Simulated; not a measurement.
# Ca3B: the cost of one run

Program: an electronic-structure code. Level of theory: DFT PBEsol, scalar-relativistic, plane waves, PAW. These are calculated values, not measurements.

2 further runs of the same task are left out: 1 that didn't finish, 1 set aside as unsound or not needed.

### Step 1. The structure to begin with

Symmetry: P6_3/mmc, No. 194, hexagonal system. Conventional cell: a = 7.376 Å, b = 7.376 Å, c = 5.569 Å, α = 90.00°, β = 90.00°, γ = 120.00°. Ca (site symmetry mm2) has 4 Tl at 3.43 to 3.69 Å and 8 Ca at 3.47 to 3.90 Å as nearest neighbours. Around Tl (site symmetry -6m2) lie 12 Ca at 3.43 to 3.69 Å.

Coordinates:

```
Ca Tl
1.0
     7.37584    0.00000    0.00000
    -3.68792    6.38766    0.00000
     0.00000    0.00000    5.56870
Ca Tl
6 2
Direct
  0.17633 0.35265 0.25000
  0.64735 0.82367 0.25000
  0.17633 0.82367 0.25000
  0.82367 0.64735 0.75000
  0.35265 0.17633 0.75000
  0.82367 0.17633 0.75000
  0.33333 0.66667 0.75000
  0.66667 0.33333 0.25000
```

The structure comes from the Materials Project (structure only).

### Step 2. One element swapped, cell strained: Tl → B, first probe

The change: B takes all sites of Tl, and lengths are scaled by 0.946 as a first guess of the size; strain xx, yy, zz, yz, xz, xy = +2.0, +2.0, +2.0, +0.0, +0.0, +0.0 %.

input.yaml reads:

```yaml
crystal:
  lattice:
    - [7.1142112572, 0.0, 0.0]
    - [-3.5571056286, 6.1610876767, 0.0]
    - [0.0, 0.0, 5.371170534]
  atoms:
    - { symbol: Ca, position: [0.176327355, 0.35265471, 0.25] }
    - { symbol: Ca, position: [0.64734529, 0.823672645, 0.25] }
    - { symbol: Ca, position: [0.176327355, 0.823672645, 0.25] }
    - { symbol: Ca, position: [0.823672645, 0.64734529, 0.75] }
    - { symbol: Ca, position: [0.35265471, 0.176327355, 0.75] }
    - { symbol: Ca, position: [0.823672645, 0.176327355, 0.75] }
    - { symbol: B, position: [0.3333333333, 0.6666666667, 0.75] }
    - { symbol: B, position: [0.6666666667, 0.3333333333, 0.25] }
basis:
  ecutwfc: 420
kpoints:
  mp_grid: { grid: [3, 3, 4] }
hamiltonian:
  xc: pbesol
scf:
  occupations: { method: gaussian, width: 0.1 }
output:
  forces: true
  stress: true
  eigenvalues: true
```

On the command line:

```
dft run input.yaml --threads 1 --pin off --max-ram 2560MiB --backend cpu --events-out ev --progress --plain --runs-dir out
```

Q: Estimate wall time and peak memory on 1 thread of an x86-64 CPU, shared host.

About 3.3 s, with a peak of 0.49 GiB.
